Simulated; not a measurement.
# AlF2HS: the cost of one run

The runs use an electronic-structure code, Gaussian basis; PBE0-D4/def2-TZVP structures, single points in def2-TZVPP, no counterpoise correction.

Levels: SPW92, PBE-D4, BLYP-D4, r2SCAN-D4, B97M-V, PBE0-D4, B3LYP-D4, r2SCAN0-D4, BHLYP-D4, CAM-B3LYP-D4, wB97X-V, wB97M-V, B2PLYP, PBE-QIDH, RPA on PBE, Hartree-Fock, MP2, CCSD, CCSD(T).

Correlated methods freeze the cores. B3LYP uses VWN-RPA correlation. B2PLYP carries no dispersion term here.

### Step 1. Starting geometry

The complex: 7 atoms, charge 0, spin multiplicity 1.

Atoms are counted from 1 here; the program's logs count them from 0.

Bond lengths: Al1–F3 1.639 Å, Al1–F4 1.642 Å, Al1–S6 2.162 Å, H2–H5 0.756 Å, S6–H7 1.346 Å. Angles: F3–Al1–F4 119.1°, F3–Al1–S6 119.2°, F4–Al1–S6 120.7°, Al1–S6–H7 91.7°.

As a file:

```mol
AlF2H3S
  3D, bonds by distance, orders not assigned

  7  5  0  0  0  0  0  0  0  0999 V2000
   -0.3539    0.1766    0.5548 Al  0  0
    0.2183    1.2785   -1.3428 H   0  0
   -0.0630    1.5834    1.3446 F   0  0
   -1.7929   -0.0294   -0.2080 F   0  0
    0.7807    0.7772   -1.2788 H   0  0
    0.9977   -1.4877    0.8317 S   0  0
    0.2131   -2.2985    0.0984 H   0  0
  1  3  8  0
  1  4  8  0
  1  6  8  0
  2  5  8  0
  6  7  8  0
M  END
```

Its parts: AlHSF₂ holds atoms 1, 3, 4, 6, 7; H₂ holds atoms 2, 5. Each part counts its atoms afresh in its own runs.

### Step 2. Relaxing AlHSF₂ alone

The input, relax-a/in.yaml:

```yaml
crystal:
  periodic: [false, false, false]
  atoms:
    - {symbol: Al, position_ang: [-0.353890, 0.176609, 0.554770]}
    - {symbol: F, position_ang: [-0.063014, 1.583380, 1.344625]}
    - {symbol: F, position_ang: [-1.792917, -0.029442, -0.207961]}
    - {symbol: S, position_ang: [0.997658, -1.487725, 0.831728]}
    - {symbol: H, position_ang: [0.213138, -2.298471, 0.098424]}
basis:
  gaussian: {orbitals: def2-TZVP}
hamiltonian: {xc: pbe0, dispersion: d4}
relax: {f_tol: 0.005, max_steps: 200}
```

The run is started by

```sh
$ dft run in.yaml --threads 2 --pin off --events-out ev --progress --plain --max-ram 4352MiB
```

**Question.** How long does this run take on 2 threads of Intel Xeon Platinum 8375C at 2.90GHz, shared host?

About 13 s.
